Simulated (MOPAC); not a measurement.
# C2H6ClNbO3 (SMILES C[O][Nb](=[O])([Cl])[O]C) at PM6-D3

Aim: the vertical ionisation energy of C2H6ClNbO3 at PM6-D3, from 2 runs. 

Program for the calculation: MOPAC 23.2.5.

1 further run of the same task is left out (it didn't finish).

## (1) The system as given

The species is C2H6ClNbO3 (13 atoms), meant as a singlet with charge 0. As SMILES, `C[O][Nb](=[O])([Cl])[O]C`. Geometry: optimised at PM6-D3. This is one conformer, not always the lowest.

Bond lengths: C1–O2 1.427 Å, O2–Nb3 1.903 Å, Nb3–O4 1.722 Å, Nb3–Cl5 2.323 Å, Nb3–O6 1.902 Å, O6–C7 1.427 Å, C1–H8 1.098 Å, C1–H9 1.100 Å, C1–H10 1.099 Å, C7–H11 1.100 Å, C7–H12 1.099 Å, C7–H13 1.098 Å. Some angles: C1–O2–Nb3 126.0°, O2–Nb3–O4 109.2°, O2–Nb3–Cl5 111.7°, O2–Nb3–O6 110.5°, O4–Nb3–Cl5 104.4°, O4–Nb3–O6 109.2°, Cl5–Nb3–O6 111.7°, Nb3–O6–C7 126.1°, O2–C1–H8 106.4°, O2–C1–H9 111.1°.

## (2) Vibrational wavenumbers at PM6-D3

job.mop

```
PM6-D3 FORCE THERMO AUX(PRECISION=6) T=10M THREADS=1

C[O][Nb](=[O])([Cl])[O]C
C 0.777542 1 1.721055 1 1.896715 1
O -0.332335 1 0.972703 1 1.402227 1
Nb -0.658831 1 0.525135 1 -0.417888 1
O 0.681699 1 1.028317 1 -1.374307 1
Cl -2.461001 1 1.709742 1 -1.282145 1
O -0.895441 1 -1.352722 1 -0.610668 1
C -0.173069 1 -2.203266 1 -1.500094 1
H 1.343738 1 1.042908 1 2.549201 1
H 1.404572 1 2.090973 1 1.072630 1
H 0.347697 1 2.555280 1 2.468042 1
H 0.519612 1 -1.623740 1 -2.127385 1
H -0.929859 1 -2.709330 1 -2.115088 1
H 0.370881 1 -2.919928 1 -0.870268 1
```

Started as:

```console
$ mopac job.mop
```

job.out:

```text
MOPAC v23.2.5
PM6-D3 CALCULATION RESULTS
[...]
           Empirical Formula: C2 H6 O3 Nb Cl  =    13 atoms
      MOLECULAR POINT GROUP   :   Cs
[...]
 DIPOLE           X         Y         Z       TOTAL
 POINT-CHG.    -1.987     0.226     3.011     3.614
 HYBRID         0.591    -0.764    -0.188     0.984
 SUM           -1.396    -0.539     2.823     3.195
          GRADIENT NORM =   0.03742
[...]
          ZERO POINT ENERGY      49.794 KCAL/MOL
[...]
 FREQUENCY            58.71         C  7 -- H 11         +11.4% (722.7%)      0.1%
[...]
 FREQUENCY            59.23         C  1 -- H  8         +16.8% (648.9%)      0.1%
[...]
 FREQUENCY          2674.11         C  7 -- H 13         +24.6% ( 51.3%)     97.5%
[...]
 FREQUENCY          2674.37         C  1 -- H  8         +24.7% ( 51.4%)     98.0%
[...]
 FREQUENCY          2741.27         C  7 -- H 12         +19.5% ( 42.5%)     96.8%
[...]
 FREQUENCY          2741.74         C  1 -- H 10         +19.5% ( 42.5%)     97.0%
[...]
   TEMP. (K)   PARTITION FUNCTION   H.O.F.    ENTHALPY  HEAT CAPACITY ENTROPY
                                   KCAL/MOL   CAL/MOLE    CAL/K/MOL  CAL/K/MOL
 298.00  VIB.     0.1207D+05                  5026.1512    26.9452    35.5432
         ROT.     0.6433D+06                   888.2803     2.9808    29.5585
         INT.     0.7766D+10                  5914.4315    29.9260    65.1016
         TRA.     0.2867D+28                  1480.4672     4.9680    41.8762
         TOT.                     -208.945    7394.8987    34.8940   106.9778
 200.00  VIB.     0.5951D+03                  2648.6789    21.6222    25.9392
         ROT.     0.3537D+06                   596.1613     2.9808    28.3698
[...]
           FORCE CONSTANT IN CARTESIAN COORDINATES (Millidynes/A)
    ATOM   CHEMICAL       X               Y               Z
   NUMBER   SYMBOL  FORCE CONSTANT  FORCE CONSTANT  FORCE CONSTANT
      1       C        6.551371        6.278793        6.130595
      2       O        6.990310        2.921041        0.770491
      3      Nb        8.238485        9.199296        6.392262
      4       O        2.867447        5.507496        0.488049
      5      Cl        0.719846        0.162999        2.255576
      6       O        2.311007        3.214044        5.156791
      7       C        6.229413        6.335939        6.395407
      8       H        1.083500        1.159305        3.095764
      9       H        1.274131        3.493171        0.546308
     10       H        1.065602        1.593117        2.677848
[...]
 * JOB ENDED NORMALLY *
[...]
```

Wall time 0.51 s (1 thread of Arm Neoverse N1, shared host).

## (3) The doublet cation: a single-point energy at PM6-D3

calc.mop

```
PM6-D3 DOUBLET 1SCF CHARGE=1 DISP AUX(PRECISION=9) THREADS=1


C 0.777542 1 1.721055 1 1.896715 1
O -0.332335 1 0.972703 1 1.402227 1
Nb -0.658831 1 0.525135 1 -0.417888 1
O 0.681699 1 1.028317 1 -1.374307 1
Cl -2.461001 1 1.709742 1 -1.282145 1
O -0.895441 1 -1.352722 1 -0.610668 1
C -0.173069 1 -2.203266 1 -1.500094 1
H 1.343738 1 1.042908 1 2.549201 1
H 1.404572 1 2.090973 1 1.072630 1
H 0.347697 1 2.555280 1 2.468042 1
H 0.519612 1 -1.623740 1 -2.127385 1
H -0.929859 1 -2.709330 1 -2.115088 1
H 0.370881 1 -2.919928 1 -0.870268 1
```

Started as:

```console
$ mopac calc.mop
```

calc.out, shortened:

```text
MOPAC v23.2.5
PM6-D3 CALCULATION RESULTS
[...]
           Empirical Formula: C2 H6 O3 Nb Cl  =    13 atoms
      MOLECULAR POINT GROUP   :   Cs
[...]
     SCF FIELD WAS ACHIEVED
[...]
                              SUM =         21.35108 KCAL/MOL = FINAL HEAT OF FORMATION
          TOTAL ENERGY            =      -1561.27839 EV
          ELECTRONIC ENERGY       =      -5464.62532 EV
          CORE-CORE REPULSION     =       3903.34694 EV
          COSMO AREA              =        177.95 SQUARE ANGSTROMS
          COSMO VOLUME            =        197.98 CUBIC ANGSTROMS
          IONIZATION POTENTIAL    =         14.601906 EV
          ALPHA SOMO LUMO (EV)    =        -14.785 -4.804
          BETA  SOMO LUMO (EV)    =        -14.602 -9.386
          NO. OF ALPHA ELECTRONS  =         22
          NO. OF BETA  ELECTRONS  =         21
          MOLECULAR WEIGHT        =        206.4270         POINT GROUP:  Cs
[...]
                             CARTESIAN COORDINATES
   1    C        0.777542000     1.721055000     1.896715000
[...]
              NET ATOMIC CHARGES AND DIPOLE CONTRIBUTIONS
  ATOM NO.   TYPE          CHARGE      No. of ELECS.   s-Pop       p-Pop       d-Pop
    1          C          -0.214904        4.2149     1.11833     3.09657
    2          O          -0.074108        6.0741     1.76797     4.30613
    3         Nb           0.580074        4.4199     0.66301     0.70310     3.05382
    4          O          -0.198204        6.1982     1.80059     4.39762
    5         Cl          -0.014671        7.0147     1.99395     5.01879     0.00193
    6          O          -0.072787        6.0728     1.76809     4.30470
    7          C          -0.215149        4.2151     1.11844     3.09671
    8          H           0.211505        0.7885     0.78850
    9          H           0.191478        0.8085     0.80852
   10          H           0.201476        0.7985     0.79852
   11          H           0.191125        0.8089     0.80887
   12          H           0.202143        0.7979     0.79786
[...]
 DIPOLE           X         Y         Z       TOTAL
 POINT-CHG.     3.859    -3.264     2.657     5.710
 HYBRID        -0.822    -0.310     0.587     1.057
 SUM            3.036    -3.574     3.244     5.702
[...]
 * JOB ENDED NORMALLY *
[...]
```

Wall time 0.06 s (1 thread of Arm Neoverse N1, shared host).

## (4) Results

At PM6-D3:

| quantity | value |
| --- | --- |
| run 2, PM6-D3: heat of formation | -208.9 kcal/mol |
| run 2, PM6-D3: lowest harmonic wavenumber | 59 cm⁻¹ |
| run 2, PM6-D3: highest harmonic wavenumber | 2742 cm⁻¹ |
| run 2, PM6-D3: zero-point energy | 208.3 kJ/mol |
| doublet cation: total energy | -57.37592 Eh |
| doublet cation: HOMO energy (over α and β) | -14.60 eV |
| doublet cation: LUMO energy (over α and β) | -9.39 eV |
| doublet cation: dispersion energy | -11.66 kJ/mol |
| doublet cation: heat of formation | 21.4 kcal/mol |
| doublet cation: ⟨S²⟩ | 0.842 |
| vertical ionisation energy (to the doublet cation) | 9.987 eV |

In words: The vertical ionisation energy comes to 9.99 eV (964 kJ/mol). All 33 modes (run 2, PM6-D3) are real, so the shape is a minimum at this level.
